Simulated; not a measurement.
# Nb: from a guess to a relaxed structure, part 2 of 3

Where does this trial cell of Nb go when cell and atoms are let free?

DFT PBE, scalar-relativistic, plane waves, PAW. The steps go on from the part before.

## (3) A loose first relaxation

File input.yaml:

```yaml
crystal:
  lattice:
    - [7.407956, 0.0, 0.0]
    - [-3.703978, 6.415478, 0.0]
    - [0.0, 0.0, 14.0]
  atoms:
    - { symbol: Nb, position: [0.69377138, 0.0, 0.5] }
    - { symbol: Nb, position: [0.0, 0.69377138, 0.5] }
    - { symbol: Nb, position: [0.30622862, 0.30622862, 0.5] }
    - { symbol: Nb, position: [0.30622862, 0.0, 0.5] }
    - { symbol: Nb, position: [0.0, 0.30622862, 0.5] }
    - { symbol: Nb, position: [0.69377138, 0.69377138, 0.5] }
  periodic: [true, true, false]
basis:
  ecutwfc: 420
kpoints:
  mp_grid: { grid: [3, 3, 1] }
hamiltonian:
  xc: pbe
scf:
  occupations: { method: gaussian, width: 0.1 }
  lower_state_search: "off"
output:
  forces: true
  stress: true
  eigenvalues: true
relax:
  adjacent_minimum: "off"
  f_tol: 0.04
  max_steps: 70
  cell: { stress_2d_tol: 0.16 }
```

Command:

```bash
dft run input.yaml --threads 1 --pin off --max-ram 2560MiB --backend cpu --events-out ev --progress --plain --runs-dir out
```

Standard output:

```text
Warning: crystal.periodic: the lattice vector that does not repeat stood 0.000° off the slab's normal, 14.000 Å along it as the deck builds it. The run solves the slab on a vector along the normal, 23.800 Å long, with every atom where it was (on the deck's vector they left 14.00 Å outside them, and the widest stretch free of ions among them is 0.00 Å). A fractional position that the run reports is one of the run's cell, which starts as this one, and not of the deck's: it goes into a deck with that cell's vectors. The slab on that cell runs as it stands in a deck that lists each atom with its symbol and moment, types crystal.periodic and leaves out crystal.checkpoint, crystal.saddle_side, crystal.structure_sha256, crystal.space_group, crystal.setting, crystal.reduce_to_primitive, crystal.supercell, crystal.defects and each atom's wyckoff. Where those keys changed the vectors of the plane, lay the indices of each lattice_plane and lattice_line anew on these rows. Along the normal they count this vector already. An outside_sphere can name other atoms there (type this run's as sites). In the order of the run's atom list the slab is: crystal.lattice: [[7.407956, 0.0, 0.0], [-3.703978, 6.415478, 0.0], [0.0, -0.0, 23.8]]; position: [0.69377138, 0.0, 0.2941176470588235]; position: [5.551115123125783e-17, 0.6937713800000002, 0.2941176470588235]; position: [0.30622862000000006, 0.30622862000000006, 0.2941176470588235]; position: [0.30622862, 0.0, 0.2941176470588235]; position: [2.7755575615628914e-17, 0.30622862000000006, 0.2941176470588235]; position: [0.69377138, 0.6937713800000002, 0.2941176470588235];
Warning: RAYON_NUM_THREADS=1 ignored (pool sized by the plan → 1); use --threads N
crystal.periodic: the lattice vector that does not repeat stood 0.000° off the slab's normal, 14.000 Å along it as the deck builds it. The run solves the slab on a vector along the normal, 23.800 Å long, with every atom where it was (on the deck's vector they left 14.00 Å outside them, and the widest stretch free of ions among them is 0.00 Å). A fractional position that the run reports is one of the run's cell, which starts as this one, and not of the deck's: it goes into a deck with that cell's vectors. The slab on that cell runs as it stands in a deck that lists each atom with its symbol and moment, types crystal.periodic and leaves out crystal.checkpoint, crystal.saddle_side, crystal.structure_sha256, crystal.space_group, crystal.setting, crystal.reduce_to_primitive, crystal.supercell, crystal.defects and each atom's wyckoff. Where those keys changed the vectors of the plane, lay the indices of each lattice_plane and lattice_line anew on these rows. Along the normal they count this vector already. An outside_sphere can name other atoms there (type this run's as sites). In the order of the run's atom list the slab is: crystal.lattice: [[7.407956, 0.0, 0.0], [-3.703978, 6.415478, 0.0], [0.0, -0.0, 23.8]]; position: [0.69377138, 0.0, 0.2941176470588235]; position: [5.551115123125783e-17, 0.6937713800000002, 0.2941176470588235]; position: [0.30622862000000006, 0.30622862000000006, 0.2941176470588235]; position: [0.30622862, 0.0, 0.2941176470588235]; position: [2.7755575615628914e-17, 0.30622862000000006, 0.2941176470588235]; position: [0.69377138, 0.6937713800000002, 0.2941176470588235];
Engine: dft, x86_64-unknown-linux-gnu
Pseudopotentials: kind: paw
Pseudopotential: Nb, paw, valence charge 13, recommended cutoff 420 eV (normal), Nb.paw
Functional definition: PBE
  parameter kappa = 0.804
  parameter beta = 0.06672455060314922
  exchange = pbe_x(kappa = kappa, mu = beta*pi^2/3)
  correlation = pbe_c(beta = beta)
Crystal: 6 atoms, lattice volume = 1131.109 Å³
Basis set: ecut = 420 eV, 22219 PW (Γ), exchange–correlation on 100×100×320 points (8 copies of the dense FFT grid, shifted against one another)
Bands: 47, of which v1, the nominal top of the filled ones, is band 39 counted from 1 (38 counted from 0)
Symmetry: 24 space group operations
Space group: P6/mmm (ITA 191), of the structure as read, at distance tolerance 1.0e-4 Å
k-points: 3 of 9
Non-local potential: Nb, projectors of the file, l = 0: 3, l = 1: 2, l = 2: 2, l = 3: 1
PAW form: soft (Blöchl's): semilocal exchange-correlation on the pseudo side does not see the compensation charge
PAW one-centre angular grid: Nb, 590 points (default); XC on 64 Gauss nodes
Initial density: superposition of atomic densities (neutral atoms: chi_scale 0, normalization atom), corrected by the library's trained network
Initial wavefunctions: pseudopotential atomic-orbital guess
Functional: x = pbe(κ = 0.804, μ = 0.2195149727645171), c = pbe(β = 0.06672455060314922)
SCF iter   1: F=—  HF=-27292.909565 eV  |F-HF|=—  |Δ(HF+E_count)|=         —  Δρ=7.69e-3  dr2=1.06e0  ethr=1.77e-3  ⟨swp⟩=10.7  Hψ=782  notcnv=0
preconditioner: auto → LDOS  [metal: Δε(μ)=0.058 eV  Ē_g=2.145 eV  σ=0.100 eV  W_gap=0.32  n_scr=96 (ndim 8)  ℏωp=6.0 eV  f_vac=0.774  D(μ)=18.48/eV (n_scr^D=96)  β→1.0]
SCF iter   2: F=—  HF=-27292.787770 eV  |F-HF|=—  |Δ(HF+E_count)|=   1.22e-1  Δρ=7.59e-3  dr2=6.65e-1  ethr=1.36e-3  ⟨swp⟩=5.0  Hψ=372  notcnv=0  defer=4
SCF iter   3: F=—  HF=-27292.722339 eV  |F-HF|=—  |Δ(HF+E_count)|=   6.54e-2  Δρ=2.40e-3  dr2=1.01e-1  ethr=8.53e-4  ⟨swp⟩=3.7  Hψ=315  notcnv=0  defer=4
SCF iter   4: F=—  HF=-27292.718704 eV  |F-HF|=—  |Δ(HF+E_count)|=   3.63e-3  Δρ=7.04e-4  dr2=1.18e-2  ethr=1.29e-4  ⟨swp⟩=2.3  Hψ=225  notcnv=0  defer=4
SCF iter   5: F=—  HF=-27292.719072 eV  |F-HF|=—  |Δ(HF+E_count)|=   3.68e-4  Δρ=2.20e-4  dr2=6.19e-4  ethr=1.51e-5  ⟨swp⟩=3.0  Hψ=280  notcnv=0  defer=4
SCF iter   6: F=—  HF=-27292.719630 eV  |F-HF|=—  |Δ(HF+E_count)|=   5.58e-4  Δρ=9.53e-5  dr2=1.78e-4  ethr=7.93e-7  ⟨swp⟩=3.7  Hψ=319  notcnv=0  defer=4
SCF iter   7: F=—  HF=-27292.719717 eV  |F-HF|=—  |Δ(HF+E_count)|=   8.72e-5  Δρ=3.71e-5  dr2=2.10e-5  ethr=2.28e-7  ⟨swp⟩=3.7  Hψ=304  notcnv=0  defer=4
SCF iter   8: F=—  HF=-27292.719626 eV  |F-HF|=—  |Δ(HF+E_count)|=   9.12e-5  Δρ=1.86e-5  dr2=3.06e-6  ethr=2.69e-8  ⟨swp⟩=3.3  Hψ=297  notcnv=0  defer=4
SCF iter   9: F=—  HF=-27292.719631 eV  |F-HF|=—  |Δ(HF+E_count)|=   5.44e-6  Δρ=6.20e-6  dr2=2.49e-7  ethr=3.92e-9  ⟨swp⟩=3.3  Hψ=305  notcnv=0  defer=4
iter 10 did not close the SCF: its close was put off until two iterations running show no level that it waits for move by more than its bar (scf_convergence_deferred on its scf_iter line)
SCF iter  10: F=-27292.719635 eV  HF=-27292.719634 eV  |F-HF|=9.32e-7  |Δ(HF+E_count)|=   2.32e-6  Δρ=2.43e-6  dr2=4.36e-8  ethr=1.28e-10  ⟨swp⟩=21.3  Hψ=848  notcnv=0
iter 11 did not close the SCF: its close was put off until two iterations running show no level that it waits for move by more than its bar (scf_convergence_deferred on its scf_iter line)
SCF iter  11: F=-27292.719635 eV  HF=-27292.719634 eV  |F-HF|=4.22e-7  |Δ(HF+E_count)|=   5.27e-7  Δρ=1.03e-6  dr2=4.83e-9  ethr=5.59e-11  ⟨swp⟩=3.7  Hψ=600  notcnv=0
SCF iter  12: F=-27292.719635 eV  HF=-27292.719634 eV  |F-HF|=7.21e-8  |Δ(HF+E_count)|=   3.52e-7  Δρ=3.08e-7  dr2=2.70e-10  ethr=6.19e-12  ⟨swp⟩=3.3  Hψ=519  notcnv=0
SCF 1 converged in 12 iterations: F = -27292.719635 eV  dr2 = 2.70e-10
relax step   1: F+E_penalty+E_count = -27292.71963455 eV  Δ(F+E_penalty+E_count) = +0.000e0 eV  max|allowed force component| = 8.657e-1 eV/Å  Δτ_max = 0.0000 Å  P = +1.053 N/m  Ω = 1131.109 Å³  fix = [c, alpha, beta]  reactions: c +0.000 N/m  (12 SCF iters, dr2 threshold 1.00e-7 eV, accepted)
Crystal: 6 atoms, lattice volume = 1108.315 Å³
Basis set: ecut = 420 eV, 21691 PW (Γ), exchange–correlation on 100×100×320 points (8 copies of the dense FFT grid, shifted against one another)
Initial density: handed on by an earlier stage of this run
Initial wavefunctions: those handed on with the density
iter 1 solved again at ethr=5.60e-4 eV; its pass at ethr=3.10e-3 eV (dr2=4.37e-1 eV) is discarded
SCF iter   1: F=—  HF=-27292.999881 eV  |F-HF|=—  |Δ(HF+E_count)|=         —  Δρ=4.58e-3  dr2=4.45e-1  ethr=5.60e-4  ⟨swp⟩=2.0  Hψ=825  notcnv=0
preconditioner: auto → LDOS  [metal: Δε(μ)=0.040 eV  Ē_g=1.975 eV  σ=0.100 eV  W_gap=0.22  n_scr=96 (ndim 8)  ℏωp=6.1 eV  f_vac=0.776  D(μ)=24.82/eV (n_scr^D=164)  β→1.0]
SCF iter   2: F=—  HF=-27292.867413 eV  |F-HF|=—  |Δ(HF+E_count)|=   1.32e-1  Δρ=4.17e-3  dr2=2.05e-1  ethr=5.60e-4  ⟨swp⟩=3.7  Hψ=319  notcnv=0
SCF iter   3: F=—  HF=-27292.907719 eV  |F-HF|=—  |Δ(HF+E_count)|=   4.03e-2  Δρ=1.04e-3  dr2=1.22e-2  ethr=2.62e-4  ⟨swp⟩=3.3  Hψ=305  notcnv=0
SCF iter   4: F=—  HF=-27292.914555 eV  |F-HF|=—  |Δ(HF+E_count)|=   6.84e-3  Δρ=4.36e-4  dr2=2.08e-3  ethr=1.56e-5  ⟨swp⟩=2.7  Hψ=271  notcnv=0
SCF iter   5: F=—  HF=-27292.917001 eV  |F-HF|=—  |Δ(HF+E_count)|=   2.45e-3  Δρ=2.16e-4  dr2=3.19e-4  ethr=2.67e-6  ⟨swp⟩=3.0  Hψ=262  notcnv=0
SCF iter   6: F=—  HF=-27292.917942 eV  |F-HF|=—  |Δ(HF+E_count)|=   9.40e-4  Δρ=9.49e-5  dr2=3.02e-5  ethr=4.09e-7  ⟨swp⟩=3.3  Hψ=272  notcnv=0
SCF iter   7: F=—  HF=-27292.918328 eV  |F-HF|=—  |Δ(HF+E_count)|=   3.87e-4  Δρ=2.86e-5  dr2=2.50e-6  ethr=3.87e-8  ⟨swp⟩=3.3  Hψ=289  notcnv=0
SCF iter   8: F=-27292.918378 eV  HF=-27292.918372 eV  |F-HF|=6.40e-6  |Δ(HF+E_count)|=   4.36e-5  Δρ=7.93e-6  dr2=1.70e-7  ethr=7.69e-10  ⟨swp⟩=15.0  Hψ=830  notcnv=0
SCF 2 converged in 8 iterations: F = -27292.918378 eV  dr2 = 1.70e-7
relax step   2: F+E_penalty+E_count = -27292.91837828 eV  Δ(F+E_penalty+E_count) = -1.987e-1 eV  max|allowed force component| = 3.086e-1 eV/Å  Δτ_max = 0.0717 Å  P = +0.516 N/m  Ω = 1108.315 Å³  energy of the carried Pulay correction = +3.806e-4 eV  fix = [c, alpha, beta]  reactions: c +0.000 N/m  (8 SCF iters, dr2 threshold 6.00e-7 eV, accepted)
Crystal: 6 atoms, lattice volume = 1105.585 Å³
Basis set: ecut = 420 eV, 21631 PW (Γ), exchange–correlation on 100×100×320 points (8 copies of the dense FFT grid, shifted against one another)
iter 1 solved again at ethr=1.24e-4 eV; its pass at ethr=3.10e-3 eV (dr2=9.65e-2 eV) is discarded
SCF iter   1: F=—  HF=-27292.975003 eV  |F-HF|=—  |Δ(HF+E_count)|=         —  Δρ=2.31e-3  dr2=1.12e-1  ethr=1.24e-4  ⟨swp⟩=2.7  Hψ=732  notcnv=0
eigensolver tolerance schedule calibrated: the retry pair's looser diagonalisation under-reported the residual by θ = 0.14 (0.10/decade); ethr = c·dr2/N_el runs at the constant in force after the calibration composes with the one it found (an armed cap, an earlier calibration), c = 9.9e-2
preconditioner: auto → LDOS  [metal: Δε(μ)=0.037 eV  Ē_g=1.957 eV  σ=0.100 eV  W_gap=0.21  n_scr=96 (ndim 8)  ℏωp=6.1 eV  f_vac=0.777  D(μ)=24.81/eV (n_scr^D=164)  β→1.0]
SCF iter   2: F=—  HF=-27292.932269 eV  |F-HF|=—  |Δ(HF+E_count)|=   4.27e-2  Δρ=2.09e-3  dr2=4.54e-2  ethr=1.24e-4  ⟨swp⟩=3.3  Hψ=311  notcnv=0
SCF iter   3: F=—  HF=-27292.950098 eV  |F-HF|=—  |Δ(HF+E_count)|=   1.78e-2  Δρ=5.80e-4  dr2=3.99e-3  ethr=5.75e-5  ⟨swp⟩=3.7  Hψ=307  notcnv=0
SCF iter   4: F=—  HF=-27292.952544 eV  |F-HF|=—  |Δ(HF+E_count)|=   2.45e-3  Δρ=2.43e-4  dr2=6.21e-4  ethr=5.06e-6  ⟨swp⟩=2.3  Hψ=196  notcnv=0
SCF iter   5: F=—  HF=-27292.953554 eV  |F-HF|=—  |Δ(HF+E_count)|=   1.01e-3  Δρ=1.11e-4  dr2=8.05e-5  ethr=7.87e-7  ⟨swp⟩=3.0  Hψ=295  notcnv=0
SCF iter   6: F=—  HF=-27292.953786 eV  |F-HF|=—  |Δ(HF+E_count)|=   2.31e-4  Δρ=5.35e-5  dr2=9.43e-6  ethr=1.02e-7  ⟨swp⟩=3.7  Hψ=280  notcnv=0
SCF iter   7: F=—  HF=-27292.953937 eV  |F-HF|=—  |Δ(HF+E_count)|=   1.52e-4  Δρ=1.65e-5  dr2=6.23e-7  ethr=1.19e-8  ⟨swp⟩=3.7  Hψ=341  notcnv=0
SCF iter   8: F=-27292.953962 eV  HF=-27292.953959 eV  |F-HF|=3.00e-6  |Δ(HF+E_count)|=   2.16e-5  Δρ=4.64e-6  dr2=6.27e-8  ethr=7.60e-10  ⟨swp⟩=12.3  Hψ=754  notcnv=0
SCF 3 converged in 8 iterations: F = -27292.953962 eV  dr2 = 6.27e-8
relax step   3: F+E_penalty+E_count = -27292.95396173 eV  Δ(F+E_penalty+E_count) = -3.558e-2 eV  max|allowed force component| = 1.199e-1 eV/Å  Δτ_max = 0.0311 Å  P = +0.277 N/m  Ω = 1105.585 Å³  energy of the carried Pulay correction = +4.267e-4 eV  fix = [c, alpha, beta]  reactions: c +0.000 N/m  (8 SCF iters, dr2 threshold 6.00e-7 eV, accepted)
[... 13 lines left out ...]
relax step   4: F+E_penalty+E_count = -27292.97044823 eV  Δ(F+E_penalty+E_count) = -1.649e-2 eV  max|allowed force component| = 4.254e-2 eV/Å  Δτ_max = 0.0232 Å  P = +0.215 N/m  Ω = 1117.629 Å³  energy of the carried Pulay correction = +2.242e-4 eV  fix = [c, alpha, beta]  reactions: c +0.000 N/m  (8 SCF iters, dr2 threshold 6.00e-7 eV, accepted)
[... 13 lines left out ...]
relax step   5: F+E_penalty+E_count = -27292.98548577 eV  Δ(F+E_penalty+E_count) = -1.504e-2 eV  max|allowed force component| = 3.443e-2 eV/Å  Δτ_max = 0.0179 Å  P = -0.070 N/m  Ω = 1146.429 Å³  energy of the carried Pulay correction = -2.515e-4 eV  fix = [c, alpha, beta]  reactions: c -0.000 N/m  (8 SCF iters, dr2 threshold 1.16e-7 eV, accepted)
Initial wavefunctions: pseudopotential atomic-orbital guess (no wavefunctions were taken with the density)
iter 1 solved again at ethr=4.78e-7 eV; its pass at ethr=3.10e-3 eV (dr2=3.73e-4 eV) is discarded
SCF iter   1: F=—  HF=-27292.985446 eV  |F-HF|=—  |Δ(HF+E_count)|=         —  Δρ=1.15e-5  dr2=1.24e-7  ethr=4.78e-7  ⟨swp⟩=7.3  Hψ=1357  notcnv=0
eigensolver tolerance schedule: the retry pair's looser diagonalisation over-reported the residual by 3007.66 of it (diagonalisation noise at 0.87 of the residual, at the tolerance the schedule requests for it); recorded, not acted on — ethr = c·dr2/N_el stays at c = 1.0e-1
preconditioner: auto → LDOS  [metal: Δε(μ)=0.057 eV  Ē_g=1.814 eV  σ=0.100 eV  W_gap=0.31  n_scr=96 (ndim 8)  ℏωp=6.0 eV  f_vac=0.776  D(μ)=21.32/eV (n_scr^D=108)  β→1.0]
SCF iter   2: F=—  HF=-27292.985737 eV  |F-HF|=—  |Δ(HF+E_count)|=   2.91e-4  Δρ=1.93e-6  dr2=2.85e-8  ethr=1.59e-10  ⟨swp⟩=7.3  Hψ=527  notcnv=0
SCF iter   3: F=—  HF=-27292.985737 eV  |F-HF|=—  |Δ(HF+E_count)|=   9.27e-8  Δρ=9.34e-7  dr2=4.10e-9  ethr=3.65e-11  ⟨swp⟩=3.7  Hψ=312  notcnv=0
SCF iter   4: F=—  HF=-27292.985737 eV  |F-HF|=—  |Δ(HF+E_count)|=   3.24e-7  Δρ=5.16e-7  dr2=2.13e-9  ethr=5.26e-12  ⟨swp⟩=3.3  Hψ=314  notcnv=0
SCF iter   5: F=-27292.985738 eV  HF=-27292.985737 eV  |F-HF|=6.29e-7  |Δ(HF+E_count)|=   5.03e-7  Δρ=3.07e-7  dr2=3.21e-10  ethr=1.00e-12  ⟨swp⟩=10.0  Hψ=834  notcnv=0
SCF 6 converged in 5 iterations: F = -27292.985738 eV  dr2 = 3.21e-10
relax step   6: F+E_penalty+E_count = -27292.98573757 eV  Δ(F+E_penalty+E_count) = -2.518e-4 eV  max|allowed force component| = 3.445e-2 eV/Å  Δτ_max = 0.0000 Å  P = -0.070 N/m  Ω = 1146.429 Å³  fix = [c, alpha, beta]  reactions: c -0.000 N/m  stress off target by 6.96e-2 N/m on what of the cell is left free  SCF on the basis re-selected at this cell (its energy is not comparable with the rows above)  (5 SCF iters)
basis re-selected at this cell: Δ(F+E_penalty+E_count) = -2.518e-4 eV, ΔP = -0.000 N/m vs the last step (what re-selecting the basis moved, of the pressure what is left beyond the Pulay correction that the steps carried, after the strain that the cell walked since its last selection, with what the two solves' SCF thresholds leave and, on support functions, any second-order correction that the steps lacked; it is no measure of the basis error at this ecutwfc). This SCF's stress stands 6.96e-2 N/m from its target on what of the cell is left free (relax.cell.stress_2d_tol is 1.60e-1 N/m) and its largest allowed force component is 3.45e-2 eV/Å (relax.f_tol is 4.00e-2 eV/Å): within both
SCF converged after 5 iterations
Free energy (F): -27292.985738 eV
Harris-Foulkes:  -27292.985737 eV  (|F-HF|=6.29e-7)
Internal energy: -27292.879150 eV  (E = F + TS)
E sigma→0 (E₀):  -27292.932444 eV
Entropy (-TS):   -0.106588 eV (-17.765 meV/atom)
Fermi energy:    -4.107037 eV
--- Per-component energies (eV) ---
  E_band       = -2081.492207
  E_kinetic    = 2372.634795
  E_local      = -67066.937618  (includes V_loc(G=0)·N_el)
  E_nonlocal   = 749.400219
  E_hartree    = 31889.454298
  E_xc         = -1038.872409
  E_vxc        = -1258.316635  (∫ρ·V_xc dr)
  E_paw        = -18449.216019  (= ΣΔE_a)
  E_vpaw       = -657.180245  (= ΣTr[D̂ρ^β])
  E_aug_tail   = 0.000046  (compensation charges beyond the density's cutoff)
  E_ewald      = 24250.657539
  E_smearing   = -0.106588  (= −TS)
  E_closure    = 0.000000  (closes the sum)
  Σ components = -27292.985738   (vs F -27292.985738, Δ=0.00e0)
--- Forces (eV/Å), atoms counted from 1 ---
  atom   1  Nb    -0.03445352     0.00000000     0.00000000
  atom   2  Nb     0.01722676    -0.02983763     0.00000000
  atom   3  Nb     0.01722676     0.02983763     0.00000000
  atom   4  Nb     0.03445352     0.00000000     0.00000000
  atom   5  Nb    -0.01722676     0.02983763     0.00000000
  atom   6  Nb    -0.01722676    -0.02983763     0.00000000
  max |Σ_I F_I| component: 5.55e-17 eV/Å
--- 2D stress c σ (N/m, compression-positive) ---
       -0.069584       0.000000       0.000000
       -0.000000      -0.069584       0.000000
        0.000000       0.000000       0.000000
  P = ½ c Tr σ = -0.0696 N/m
--- Band table (eV) ---
  k-point 0: bands = ["-58.4209", "-58.1458", "-58.1458", "-58.0069", "-58.0069", "-57.7133", "-35.5191", "-35.2565", "-35.1677", "-35.1677", "-34.6334", "-34.4022", "-34.4022", "-34.3868", "-34.3868", "-34.3034", "-34.3034", "-34.0636", "-34.0549", "-34.0549", "-33.2662", "-33.2662", "-33.1324", "-32.8417", "-7.0608", "-6.7343", "-6.6612", "-5.7249", "-5.6092", "-4.8454", "-4.5436", "-4.5436", "-4.2761", "-4.2761", "-4.1247", "-4.1247", "-3.6976", "-3.6976", "-3.4985", "-3.4985", "-3.3676", "-3.3676", "-3.2307", "-3.2189", "-3.2189", "-3.0587", "-3.0587"]
  k-point 1: bands = ["-58.3749", "-58.2406", "-58.1934", "-57.9579", "-57.9085", "-57.7642", "-35.4699", "-35.2274", "-35.1800", "-35.0701", "-34.6814", "-34.6539", "-34.5943", "-34.4847", "-34.4449", "-34.2601", "-34.2193", "-34.1051", "-33.7835", "-33.7590", "-33.3618", "-33.2324", "-33.1802", "-32.9026", "-6.5050", "-6.3228", "-6.1804", "-5.4599", "-5.3132", "-4.9925", "-4.9134", "-4.8243", "-4.7015", "-4.5411", "-4.5121", "-4.4344", "-4.3896", "-4.2264", "-4.1956", "-4.0667", "-3.9742", "-3.6729", "-3.2727", "-3.1970", "-2.8944", "-2.8887", "-2.1980"]
  k-point 2: bands = ["-58.3258", "-58.2612", "-58.2612", "-57.8867", "-57.8867", "-57.8179", "-35.4383", "-35.2023", "-35.2023", "-34.9010", "-34.9010", "-34.7538", "-34.5500", "-34.5038", "-34.5038", "-34.1996", "-34.1996", "-34.1516", "-33.6866", "-33.5309", "-33.5309", "-33.2066", "-33.2066", "-32.9427", "-5.9496", "-5.6010", "-5.6010", "-5.4117", "-5.3839", "-5.3839", "-5.1578", "-4.9111", "-4.9111", "-4.8232", "-4.7832", "-4.7402", "-4.7402", "-4.6688", "-4.6688", "-4.1778", "-4.0676", "-4.0676", "-3.0387", "-3.0387", "-2.9362", "-2.1867", "-2.0231"]
--- Relaxed structure (5 steps of the walk, 5 accepted, 1 SCFs on fresh bases) ---
  F+E_penalty+E_count = -27292.98573757 eV   max|allowed force component| = 3.445e-2 eV/Å   (the final SCF, on the basis selected at the relaxed cell)
  cell:  # Å, volume = 1146.4291 Å³
    - [7.457955802468507, -4.381815273068482e-33, 0.0]
    - [-3.7289779012342534, 6.458779185239286, 0.0]
    - [0.0, 0.0, 23.8]
  atoms:
    - { symbol: Nb, position: [0.6743436741930936, 4.506610066919116e-20, 0.29411764705882354] }
    - { symbol: Nb, position: [-5.551115123125783e-17, 0.6743436741930935, 0.29411764705882354] }
    - { symbol: Nb, position: [0.32565632580690673, 0.3256563258069067, 0.29411764705882354] }
    - { symbol: Nb, position: [0.3256563258069067, 4.506610066919061e-20, 0.29411764705882354] }
    - { symbol: Nb, position: [0.0, 0.3256563258069067, 0.29411764705882354] }
    - { symbol: Nb, position: [0.6743436741930935, 0.6743436741930935, 0.29411764705882354] }
```

It took 3.9 min on 1 thread of Intel Xeon at 2.50GHz (Skylake/Cascade Lake), shared host; peak memory 0.95 GiB.

Step by step:

```csv
step,energy from step 1 (eV/cell),largest force component (eV/Å),area (Å²)
1,0.0000,0.8657,47.526
2,-0.1987,0.3086,46.568
3,-0.2343,0.1199,46.453
4,-0.2508,0.0425,46.959
5,-0.2659,0.0344,48.169
6,-0.2661,0.0345,48.169
```

Step 1 is the start. The plane-wave basis is chosen anew at step 6, where the geometry repeats and the energy can jump. The program itself set the box along c to 23.8 Å, to cut off the images.

```csv
,before,after
a (Å),7.408,7.458
b (Å),7.408,7.458
γ (°),120.0,120.0
area (Å²/atom),7.92,8.03
thickness between outermost nuclei (Å),0.00,0.00
shortest distance (Å),2.269,2.429
layer group,p6/mmm (No. 80),p6/mmm (No. 80)
```

[end of part 2 of 3]
